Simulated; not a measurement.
# GaPO4 (gallium phosphate): the structure under pressure, part 3 of 4

The task, for GaPO4 (gallium phosphate): follow the structure under pressure.

DFT r2SCAN, scalar-relativistic, plane waves, PAW.

**4. Relaxing cell and atoms: 17 GPa**

It takes the final geometry of step 3.

The input, input.yaml:

```yaml
crystal:
  lattice:
    - [2.57248238, 3.7251413729, 0.0]
    - [-2.57248238, 3.7251413729, 0.0]
    - [0.0, 0.0, 5.9959853613]
  atoms:
    - { symbol: Ga, position: [0.0, 0.0, 0.0] }
    - { symbol: Ga, position: [0.0, 0.0, 0.5] }
    - { symbol: P, position: [0.35505779, 0.35505779, 0.25] }
    - { symbol: P, position: [0.64494221, 0.64494221, 0.75] }
    - { symbol: O, position: [0.2490505076, 0.2490505076, 0.0366932257] }
    - { symbol: O, position: [0.7509494924, 0.7509494924, 0.5366932257] }
    - { symbol: O, position: [0.2490505076, 0.2490505076, 0.4633067743] }
    - { symbol: O, position: [0.7509494924, 0.7509494924, 0.9633067743] }
    - { symbol: O, position: [0.7233665068, 0.2318635477, 0.25] }
    - { symbol: O, position: [0.2766334932, 0.7681364523, 0.75] }
    - { symbol: O, position: [0.2318635477, 0.7233665068, 0.25] }
    - { symbol: O, position: [0.7681364523, 0.2766334932, 0.75] }
scf:
  occupations: { method: fixed }
output:
  forces: true
  stress: true
  eigenvalues: true
hamiltonian:
  xc: r2scan
kpoints:
  mp_grid: { grid: [5, 5, 4] }
basis:
  ecutwfc: 600
relax:
  f_tol: 0.004
  max_steps: 80
  cell: { stress_tol: 0.05, p_target: 17.0 }
```

On the command line:

```bash
> dft run input.yaml --threads 8 --pin off --max-ram 16384MiB --backend cpu --events-out ev --progress --plain --runs-dir out
```

Standard output:

```text
Warning: RAYON_NUM_THREADS=8 ignored (pool sized by the plan → 8); use --threads N
Engine: dft, aarch64-unknown-linux-gnu
Pseudopotentials: kind: paw
Pseudopotential: Ga, paw, valence charge 13, recommended cutoff 500 eV (meta_gga), Ga.paw
Pseudopotential: P, paw, valence charge 5, recommended cutoff 500 eV (meta_gga), P.paw
Pseudopotential: O, paw, valence charge 6, recommended cutoff 500 eV (meta_gga), O.paw
Functional definition: r2SCAN
  parameter k0 = 0.174
  parameter k1 = 0.065
  parameter a1 = 4.9479
  exchange = r2scan_x(k0 = k0, k1 = k1, a1 = a1)
  correlation = r2scan_c
Crystal: 12 atoms, lattice volume = 114.917 Å³
Basis set: ecut = 600 eV, 3783 PW (Γ), exchange–correlation on 160×160×192 points (64 copies of the dense FFT grid, shifted against one another)
Bands: 54, of which v1, the nominal top of the filled ones, is band 42 counted from 1 (41 counted from 0)
Symmetry: 8 space group operations
Space group: Cmcm (ITA 63), of the structure as read, at distance tolerance 4.9e-5 Å
k-points: 27 of 100
Non-local potential: Ga, projectors of the file, l = 0: 2, l = 1: 2, l = 2: 3, l = 3: 1
Non-local potential: P, projectors of the file, l = 0: 2, l = 1: 2, l = 2: 2
Non-local potential: O, projectors of the file, l = 0: 2, l = 1: 2, l = 2: 1
PAW form: soft (Blöchl's): semilocal exchange-correlation on the pseudo side does not see the compensation charge
PAW frozen core: Ga, regenerated for the run's functional (the file was generated under x = pbe(κ = 0.804, μ = 0.2195149727645171), c = pbe(β = 0.06672455060314922))
PAW frozen core: P, regenerated for the run's functional (the file was generated under x = pbe(κ = 0.804, μ = 0.2195149727645171), c = pbe(β = 0.06672455060314922))
PAW frozen core: O, regenerated for the run's functional (the file was generated under x = pbe(κ = 0.804, μ = 0.2195149727645171), c = pbe(β = 0.06672455060314922))
PAW one-centre angular grid: Ga, 590 points (default); XC on 160 Gauss nodes
PAW one-centre angular grid: P, 302 points (default); XC on 160 Gauss nodes
PAW one-centre angular grid: O, 302 points (default); XC on 160 Gauss nodes
Initial density: superposition of atomic densities (neutral atoms: chi_scale 0, normalization atom), corrected by the library's trained network
Initial wavefunctions: pseudopotential atomic-orbital guess
Functional: x = r2scan, c = r2scan; τ floored in thin density (d = 2e-4 eV/Å³)
SCF iter   1: F=—  HF=-13653.649355 eV  |F-HF|=—  |Δ(HF+E_count)|=         —  Δρ=1.23e-2  dr2=1.20e-1  dr2_τ=1.09e0  ethr=1.77e-3  ⟨swp⟩=5.0  Hψ=6015  notcnv=0  defer=266
preconditioner: auto → Resta (q_TF=auto, 2.589 Å⁻¹)  ε∞=3.6  [insulator: Δε(μ)=4.578 eV  Ē_g=19.726 eV  n_scr=32 (ndim 8)  ℏωp=31.7 eV  f_vac=0.031  ε∞_Penn≈3.6]
SCF iter   2: F=—  HF=-13653.907694 eV  |F-HF|=—  |Δ(HF+E_count)|=   2.58e-1  Δρ=6.72e-3  dr2=2.97e-2  dr2_τ=2.14e-3  ethr=1.43e-4  ⟨swp⟩=3.0  Hψ=2940  notcnv=0  defer=270
SCF iter   3: F=—  HF=-13653.905825 eV  |F-HF|=—  |Δ(HF+E_count)|=   1.87e-3  Δρ=2.56e-3  dr2=2.93e-3  dr2_τ=3.68e-4  ethr=3.53e-5  ⟨swp⟩=2.0  Hψ=2265  notcnv=0  defer=270
SCF iter   4: F=—  HF=-13653.904903 eV  |F-HF|=—  |Δ(HF+E_count)|=   9.22e-4  Δρ=4.18e-4  dr2=1.70e-4  dr2_τ=6.64e-5  ethr=3.48e-6  ⟨swp⟩=2.3  Hψ=2275  notcnv=0  defer=270
SCF iter   5: F=—  HF=-13653.904907 eV  |F-HF|=—  |Δ(HF+E_count)|=   4.49e-6  Δρ=1.61e-4  dr2=2.26e-5  dr2_τ=4.23e-6  ethr=2.02e-7  ⟨swp⟩=2.1  Hψ=2414  notcnv=0  defer=270
SCF iter   6: F=—  HF=-13653.905022 eV  |F-HF|=—  |Δ(HF+E_count)|=   1.15e-4  Δρ=5.47e-5  dr2=2.96e-6  dr2_τ=4.16e-7  ethr=2.69e-8  ⟨swp⟩=2.0  Hψ=2441  notcnv=0  defer=269
SCF iter   7: F=—  HF=-13653.905022 eV  |F-HF|=—  |Δ(HF+E_count)|=   4.73e-7  Δρ=1.86e-5  dr2=3.37e-7  dr2_τ=4.56e-8  ethr=3.53e-9  ⟨swp⟩=2.4  Hψ=2427  notcnv=0  defer=269
SCF iter   8: F=-13653.905022 eV  HF=-13653.905022 eV  |F-HF|=7.00e-9  |Δ(HF+E_count)|=   3.40e-8  Δρ=3.87e-6  dr2=2.38e-8  dr2_τ=1.62e-9  ethr=1.19e-10  ⟨swp⟩=16.4  Hψ=9104  notcnv=0
SCF 1 converged in 8 iterations: F = -13653.905022 eV  dr2 = 2.38e-8
relax step   1: F+E_penalty+E_count = -13653.90502158 eV  Δ(F+E_penalty+E_count) = +0.000e0 eV  max|allowed force component| = 2.409e-3 eV/Å  Δτ_max = 0.0000 Å  P = +9.965 GPa  Ω = 114.917 Å³  (8 SCF iters, dr2 threshold 1.00e-7 eV, accepted)
Crystal: 12 atoms, lattice volume = 111.321 Å³
Basis set: ecut = 600 eV, 3715 PW (Γ), exchange–correlation on 160×160×192 points (64 copies of the dense FFT grid, shifted against one another)
Initial density: handed on by an earlier stage of this run
Initial wavefunctions: those handed on with the density
iter 1 solved again at ethr=4.95e-5 eV; its pass at ethr=3.10e-3 eV (dr2=4.15e-2 eV) is discarded
SCF iter   1: F=—  HF=-13653.679097 eV  |F-HF|=—  |Δ(HF+E_count)|=         —  Δρ=8.75e-3  dr2=4.17e-2  dr2_τ=5.02e-1  ethr=4.95e-5  ⟨swp⟩=2.0  Hψ=6638  notcnv=0  defer=270
preconditioner: auto → Resta (q_TF=auto, 2.603 Å⁻¹)  ε∞=3.6  [insulator: Δε(μ)=4.743 eV  Ē_g=19.882 eV  n_scr=32 (ndim 8)  ℏωp=32.3 eV  f_vac=0.024  ε∞_Penn≈3.6]
SCF iter   2: F=—  HF=-13653.617489 eV  |F-HF|=—  |Δ(HF+E_count)|=   6.16e-2  Δρ=4.98e-3  dr2=1.15e-2  dr2_τ=1.09e-3  ethr=4.95e-5  ⟨swp⟩=2.9  Hψ=2520  notcnv=0  defer=270
SCF iter   3: F=—  HF=-13653.619117 eV  |F-HF|=—  |Δ(HF+E_count)|=   1.63e-3  Δρ=1.12e-3  dr2=9.27e-4  dr2_τ=1.19e-4  ethr=1.37e-5  ⟨swp⟩=2.1  Hψ=2268  notcnv=0  defer=270
SCF iter   4: F=—  HF=-13653.619087 eV  |F-HF|=—  |Δ(HF+E_count)|=   3.00e-5  Δρ=3.69e-4  dr2=7.47e-5  dr2_τ=1.61e-5  ethr=1.10e-6  ⟨swp⟩=2.0  Hψ=2417  notcnv=0  defer=269
SCF iter   5: F=—  HF=-13653.619133 eV  |F-HF|=—  |Δ(HF+E_count)|=   4.60e-5  Δρ=1.49e-4  dr2=1.35e-5  dr2_τ=1.51e-6  ethr=8.89e-8  ⟨swp⟩=2.0  Hψ=2359  notcnv=0  defer=269
SCF iter   6: F=—  HF=-13653.619143 eV  |F-HF|=—  |Δ(HF+E_count)|=   9.71e-6  Δρ=5.47e-5  dr2=2.20e-6  dr2_τ=3.43e-7  ethr=1.61e-8  ⟨swp⟩=2.0  Hψ=2339  notcnv=0  defer=269
SCF iter   7: F=-13653.619142 eV  HF=-13653.619142 eV  |F-HF|=3.63e-8  |Δ(HF+E_count)|=   3.75e-7  Δρ=1.12e-5  dr2=9.33e-8  dr2_τ=1.10e-8  ethr=1.43e-9  ⟨swp⟩=15.1  Hψ=8882  notcnv=0
SCF 2 converged in 7 iterations: F = -13653.619142 eV  dr2 = 9.33e-8
relax step   2: F+E_penalty+E_count = -13653.61914219 eV  Δ(F+E_penalty+E_count) = +2.859e-1 eV  max|allowed force component| = 1.215e-1 eV/Å  Δτ_max = 0.0420 Å  P = +15.269 GPa  Ω = 111.321 Å³  energy of the carried Pulay correction = +2.973e-3 eV  (7 SCF iters, dr2 threshold 1.20e-6 eV, accepted)
Crystal: 12 atoms, lattice volume = 110.534 Å³
Basis set: ecut = 600 eV, 3679 PW (Γ), exchange–correlation on 160×160×192 points (64 copies of the dense FFT grid, shifted against one another)
iter 1 solved again at ethr=2.19e-6 eV; its pass at ethr=3.10e-3 eV (dr2=1.84e-3 eV) is discarded
SCF iter   1: F=—  HF=-13653.541038 eV  |F-HF|=—  |Δ(HF+E_count)|=         —  Δρ=1.45e-3  dr2=1.90e-3  dr2_τ=7.70e-3  ethr=2.19e-6  ⟨swp⟩=2.1  Hψ=5231  notcnv=0  defer=269
preconditioner: auto → Resta (q_TF=auto, 2.606 Å⁻¹)  ε∞=3.6  [insulator: Δε(μ)=4.815 eV  Ē_g=19.898 eV  n_scr=32 (ndim 8)  ℏωp=32.4 eV  f_vac=0.024  ε∞_Penn≈3.6]
SCF iter   2: F=—  HF=-13653.542879 eV  |F-HF|=—  |Δ(HF+E_count)|=   1.84e-3  Δρ=6.41e-4  dr2=3.56e-4  dr2_τ=2.73e-5  ethr=2.19e-6  ⟨swp⟩=2.1  Hψ=2468  notcnv=0  defer=270
SCF iter   3: F=—  HF=-13653.542944 eV  |F-HF|=—  |Δ(HF+E_count)|=   6.56e-5  Δρ=2.36e-4  dr2=5.03e-5  dr2_τ=2.41e-6  ethr=4.23e-7  ⟨swp⟩=2.0  Hψ=2168  notcnv=0  defer=268
SCF iter   4: F=—  HF=-13653.542937 eV  |F-HF|=—  |Δ(HF+E_count)|=   7.45e-6  Δρ=7.58e-5  dr2=5.91e-6  dr2_τ=6.44e-7  ethr=5.99e-8  ⟨swp⟩=2.0  Hψ=2105  notcnv=0  defer=270
SCF iter   5: F=-13653.542937 eV  HF=-13653.542937 eV  |F-HF|=9.84e-8  |Δ(HF+E_count)|=   5.26e-8  Δρ=2.66e-5  dr2=5.31e-7  dr2_τ=4.58e-8  ethr=1.43e-9  ⟨swp⟩=13.5  Hψ=9342  notcnv=0
SCF 3 converged in 5 iterations: F = -13653.542937 eV  dr2 = 5.31e-7
relax step   3: F+E_penalty+E_count = -13653.54293719 eV  Δ(F+E_penalty+E_count) = +7.620e-2 eV  max|allowed force component| = 1.229e-1 eV/Å  Δτ_max = 0.0049 Å  P = +17.005 GPa  Ω = 110.534 Å³  energy of the carried Pulay correction = +3.633e-3 eV  (5 SCF iters, dr2 threshold 1.20e-6 eV, accepted)
[... 9 lines left out ...]
relax step   4: F+E_penalty+E_count = -13653.53507938 eV  Δ(F+E_penalty+E_count) = +7.858e-3 eV  max|allowed force component| = 9.015e-2 eV/Å  Δτ_max = 0.0029 Å  P = +17.240 GPa  Ω = 110.448 Å³  energy of the carried Pulay correction = +3.706e-3 eV  (4 SCF iters, dr2 threshold 9.44e-7 eV, accepted)
[... 10 lines left out ...]
relax step   5: F+E_penalty+E_count = -13653.53162195 eV  Δ(F+E_penalty+E_count) = +3.457e-3 eV  max|allowed force component| = 5.419e-2 eV/Å  Δτ_max = 0.0079 Å  P = +16.906 GPa  Ω = 110.409 Å³  energy of the carried Pulay correction = +3.736e-3 eV  (6 SCF iters, dr2 threshold 5.08e-7 eV, accepted)
[... 9 lines left out ...]
relax step   6: F+E_penalty+E_count = -13653.53499170 eV  Δ(F+E_penalty+E_count) = -3.370e-3 eV  max|allowed force component| = 3.493e-3 eV/Å  Δτ_max = 0.0018 Å  P = +17.015 GPa  Ω = 110.439 Å³  energy of the carried Pulay correction = +3.712e-3 eV  (5 SCF iters, dr2 threshold 1.84e-7 eV, accepted)
Basis set: ecut = 600 eV, 3679 PW (Γ), exchange–correlation on 144×144×192 points (64 copies of the dense FFT grid, shifted against one another)
Initial wavefunctions: pseudopotential atomic-orbital guess (no wavefunctions were taken with the density)
iter 1 solved again at ethr=1.75e-7 eV; its pass at ethr=3.10e-3 eV (dr2=1.47e-4 eV) is discarded
SCF iter   1: F=—  HF=-13653.531479 eV  |F-HF|=—  |Δ(HF+E_count)|=         —  Δρ=1.40e-4  dr2=1.81e-6  dr2_τ=1.56e-5  ethr=1.75e-7  ⟨swp⟩=4.0  Hψ=10351  notcnv=0  defer=270
preconditioner: auto → Resta (q_TF=auto, 2.607 Å⁻¹)  ε∞=3.6  [insulator: Δε(μ)=4.822 eV  Ē_g=19.902 eV  n_scr=32 (ndim 8)  ℏωp=32.4 eV  f_vac=0.025  ε∞_Penn≈3.6]
SCF iter   2: F=—  HF=-13653.531484 eV  |F-HF|=—  |Δ(HF+E_count)|=   4.80e-6  Δρ=7.35e-5  dr2=5.12e-7  dr2_τ=1.11e-6  ethr=2.16e-9  ⟨swp⟩=2.3  Hψ=2087  notcnv=0  defer=270
SCF iter   3: F=—  HF=-13653.531486 eV  |F-HF|=—  |Δ(HF+E_count)|=   2.02e-6  Δρ=5.51e-6  dr2=1.68e-8  dr2_τ=5.64e-9  ethr=6.10e-10  ⟨swp⟩=2.0  Hψ=2435  notcnv=0  defer=270
SCF iter   4: F=—  HF=-13653.531486 eV  |F-HF|=—  |Δ(HF+E_count)|=  9.66e-10  Δρ=1.11e-6  dr2=7.59e-10  dr2_τ=1.87e-10  ethr=2.00e-11  ⟨swp⟩=2.0  Hψ=2334  notcnv=0  defer=270
SCF iter   5: F=—  HF=-13653.531486 eV  |F-HF|=—  |Δ(HF+E_count)|=  8.71e-10  Δρ=3.16e-7  dr2=1.33e-10  dr2_τ=8.45e-12  ethr=1.00e-12  ⟨swp⟩=17.1  Hψ=9956  notcnv=0
SCF iter   6: F=-13653.531486 eV  HF=-13653.531486 eV  |F-HF|=0.00e0  |Δ(HF+E_count)|=  5.46e-12  Δρ=1.58e-7  dr2=1.64e-11  dr2_τ=2.86e-12  ethr=1.00e-12  ⟨swp⟩=4.9  Hψ=5212  notcnv=0
SCF 7 converged in 6 iterations: F = -13653.531486 eV  dr2 = 1.64e-11
relax step   7: F+E_penalty+E_count = -13653.53148615 eV  Δ(F+E_penalty+E_count) = +3.506e-3 eV  max|allowed force component| = 3.536e-3 eV/Å  Δτ_max = 0.0000 Å  P = +16.999 GPa  Ω = 110.439 Å³  stress off target by 8.90e-3 GPa  SCF on the basis re-selected at this cell (its energy is not comparable with the rows above)  (6 SCF iters)
basis re-selected at this cell: Δ(F+E_penalty+E_count) = +3.506e-3 eV, ΔP = -0.016 GPa vs the last step (what re-selecting the basis moved, of the pressure what is left beyond the Pulay correction that the steps carried, after the strain that the cell walked since its last selection, with what the two solves' SCF thresholds leave and, on support functions, any second-order correction that the steps lacked; it is no measure of the basis error at this ecutwfc). The dense FFT grid was sized anew with the basis: this SCF ran on 36×36×48 points, the steps before it on 40×40×48, so part of this shift can come from that change (see relax.cell in the input reference). This SCF's stress stands 8.90e-3 GPa from its target on what of the cell is left free (relax.cell.stress_tol is 5.00e-2 GPa) and its largest allowed force component is 3.54e-3 eV/Å (relax.f_tol is 4.00e-3 eV/Å): within both
SCF converged after 6 iterations
Free energy (F): -13653.531486 eV
Harris-Foulkes:  -13653.531486 eV  (|F-HF|=0.00e0)
Internal energy: -13653.531486 eV  (E = F + TS)
E sigma→0 (E₀):  -13653.531486 eV
Fermi energy:    7.919305 eV
--- Per-component energies (eV) ---
  E_band       = -126.810868
  E_kinetic    = 1837.737284
  E_local      = -6740.092499  (includes V_loc(G=0)·N_el)
  E_nonlocal   = 1318.682397
  E_hartree    = 2854.947236
  E_xc         = -835.858601
  E_vxc        = -1106.145812  (∫ρ·V_xc dr)
  E_paw        = -6471.828185  (= ΣΔE_a)
  E_vpaw       = -1214.260756  (= ΣTr[D̂ρ^β])
  E_aug_tail   = 0.005050  (compensation charges beyond the density's cutoff)
  E_vtau       = 67.369071  (kinetic-family band-sum trace: ∫τ·v_τ [+ j·A + Jᵃ·Aᵃ] dr)
  E_ewald      = -5615.380816
  E_core_change = -1.743351  (= ΣΔE_core)
  E_smearing   = -0.000000  (= −TS)
  E_closure    = 0.000000  (closes the sum)
  Σ components = -13653.531486   (vs F -13653.531486, Δ=0.00e0)
--- Forces (eV/Å), atoms counted from 1 ---
  atom   1  Ga     0.00000000     0.00000000     0.00000000
  atom   2  Ga     0.00000000     0.00000000     0.00000000
  atom   3  P      0.00000000     0.00311584     0.00000000
  atom   4  P      0.00000000    -0.00311584     0.00000000
  atom   5  O     -0.00000000    -0.00324348    -0.00353580
  atom   6  O     -0.00000000     0.00324348    -0.00353580
  atom   7  O     -0.00000000    -0.00324348     0.00353580
  atom   8  O     -0.00000000     0.00324348     0.00353580
  atom   9  O      0.00276412    -0.00003754     0.00000000
  atom  10  O     -0.00276412     0.00003754     0.00000000
  atom  11  O     -0.00276412    -0.00003754     0.00000000
  atom  12  O      0.00276412     0.00003754     0.00000000
  max |Σ_I F_I| component: 5.20e-18 eV/Å
--- Stress (GPa, compression-positive) ---
       16.991096       0.000000       0.000000
        0.000000      16.998819       0.000000
        0.000000       0.000000      17.005835
  P = ⅓ Tr σ = 16.9986 GPa (169.986 kbar)
--- Band table (eV; the first three rows and the last of 27) ---
  k-point 0: bands = ["-15.0269", "-14.1069", "-12.0843", "-12.0503", "-12.0358", "-11.6149", "-11.5549", "-11.2111", "-5.8132", "-5.7311", "-5.6716", "-5.5348", "-5.5190", "-5.4138", "-5.3855", "-5.3651", "-5.3380", "-5.2898", "-2.9339", "-1.7226", "0.9953", "1.3382", "1.4268", "1.4281", "1.8118", "2.4618", "2.9029", "2.9505", "3.3844", "4.3443", "4.6311", "4.8577", "5.0721", "5.7831", "5.8235", "6.1742", "6.2823", "6.2876", "6.3341", "7.4119", "7.5296", "7.6420", "12.7414", "16.0623", "17.0447", "17.1133", "17.1933", "18.0777", "18.9047", "19.0614", "19.4748", "20.2882", "20.3212", "20.4777"]
  k-point 1: bands = ["-14.9206", "-14.2844", "-12.0478", "-12.0375", "-11.9314", "-11.6145", "-11.5485", "-11.3056", "-5.7487", "-5.6800", "-5.6182", "-5.5159", "-5.5138", "-5.4388", "-5.4234", "-5.3936", "-5.3709", "-5.3529", "-2.8150", "-1.9944", "0.9422", "1.2282", "1.4133", "1.7035", "1.7600", "2.6102", "3.0906", "3.3883", "3.7180", "4.2023", "4.4302", "4.9508", "4.9572", "5.4480", "5.5704", "5.8908", "6.1012", "6.2544", "6.4273", "7.2199", "7.6015", "7.6574", "13.3344", "15.9962", "16.5933", "17.6386", "17.7884", "18.2794", "18.6359", "19.2689", "19.6641", "20.0747", "20.2109", "20.2173"]
  k-point 2: bands = ["-14.6345", "-14.6345", "-12.0422", "-12.0422", "-11.6730", "-11.6730", "-11.4981", "-11.4981", "-5.5964", "-5.5964", "-5.5590", "-5.5590", "-5.5072", "-5.5072", "-5.4342", "-5.4342", "-5.4285", "-5.4285", "-2.4703", "-2.4703", "0.9815", "0.9815", "1.5058", "1.5058", "2.4758", "2.4758", "3.5522", "3.5522", "4.3567", "4.3567", "4.4242", "4.4242", "4.7309", "4.7309", "5.5586", "5.5586", "6.0649", "6.0649", "6.8290", "6.8290", "7.6534", "7.6534", "14.6288", "14.6288", "17.6973", "17.6973", "18.1170", "18.1170", "19.0557", "19.0557", "19.6584", "19.6584", "20.2919", "20.2919"]
  k-point 26: bands = ["-14.1797", "-14.1797", "-12.4088", "-12.4088", "-11.9700", "-11.9700", "-11.5856", "-11.5856", "-5.8113", "-5.8113", "-5.5643", "-5.5643", "-5.4891", "-5.4891", "-5.4202", "-5.4202", "-5.4034", "-5.4034", "-0.9425", "-0.9425", "0.1740", "0.1740", "1.6464", "1.6464", "2.4507", "2.4507", "3.0235", "3.0235", "3.1896", "3.1896", "4.7519", "4.7519", "5.4967", "5.4967", "5.9127", "5.9127", "6.2798", "6.2798", "6.9354", "6.9354", "7.4235", "7.4235", "15.1110", "15.1110", "17.5050", "17.5050", "18.1886", "18.1886", "19.2588", "19.2588", "20.1239", "20.1239", "20.4517", "20.4517"]
--- Relaxed structure (6 steps of the walk, 6 accepted, 1 SCFs on fresh bases) ---
  F+E_penalty+E_count = -13653.53148615 eV   max|allowed force component| = 3.536e-3 eV/Å   (the final SCF, on the basis selected at the relaxed cell)
  cell:  # Å, volume = 110.4388 Å³
    - [2.559514756083594, 3.6608648867073597, 0.0]
    - [-2.559514756083594, 3.6608648867073597, 0.0]
    - [0.0, 0.0, 5.8931913379312695]
  atoms:
    - { symbol: Ga, position: [-1.4820227696247083e-19, -1.622509922023332e-19, 1.1150649966804387e-19] }
    - { symbol: Ga, position: [-1.4820227696247083e-19, -1.622509922023332e-19, 0.49999999999999994] }
    - { symbol: P, position: [0.35883319677157455, 0.35883319677157455, 0.24999999999999997] }
    - { symbol: P, position: [0.6411668032284255, 0.6411668032284255, 0.7499999999999999] }
    - { symbol: O, position: [0.2531713300470452, 0.2531713300470452, 0.032129430778630896] }
    - { symbol: O, position: [0.7468286699529548, 0.7468286699529548, 0.5321294307786308] }
    - { symbol: O, position: [0.2531713300470452, 0.2531713300470452, 0.46787056922136905] }
    - { symbol: O, position: [0.7468286699529548, 0.7468286699529548, 0.967870569221369] }
    - { symbol: O, position: [0.7289058272153611, 0.23664886738473356, 0.24999999999999997] }
    - { symbol: O, position: [0.27109417278463904, 0.7633511326152667, 0.7499999999999999] }
    - { symbol: O, position: [0.23664886738473356, 0.7289058272153611, 0.24999999999999997] }
    - { symbol: O, position: [0.7633511326152667, 0.27109417278463904, 0.7499999999999999] }
```

It took 26 s on 8 threads of Arm Neoverse V2, shared host; peak memory 1.1 GiB.

The steps of the relaxation:

```
step  E - E(step 1) (eV/cell)  largest force component (eV/Å)  pressure (GPa)  volume (Å³)
   1                   0.0000                          0.0024            9.96       114.92
   2                   0.2859                          0.1215           15.27       111.32
   3                   0.3621                          0.1229           17.01       110.53
   4                   0.3699                          0.0901           17.24       110.45
   5                   0.3734                          0.0542           16.91       110.41
   6                   0.3700                          0.0035           17.01       110.44
   7                   0.3735                          0.0035           17.00       110.44
```

Step 1 is the start. Step 7 repeats the geometry before it on a plane-wave basis chosen anew for that cell, so its energy need not be comparable with the rows above.

Lengths and angles in the start's conventional setting:

«Before» is this run's own start.

|  | before | after | change |
| --- | --- | --- | --- |
| a (Å) | 5.145 | 5.119 | -0.5 % |
| b (Å) | 7.450 | 7.322 | -1.7 % |
| c (Å) | 5.996 | 5.893 | -1.7 % |
| volume (Å³/atom) | 9.58 | 9.20 | -3.9 % |
| shortest distance (Å) | 1.503 | 1.499 | -0.3 % |
| space group (0.01 Å) | Cmcm | Cmcm | same |

The run keeps the 8 symmetry operations of the start, so it could not have lowered the symmetry.

(Continued in part 4 of 4.)
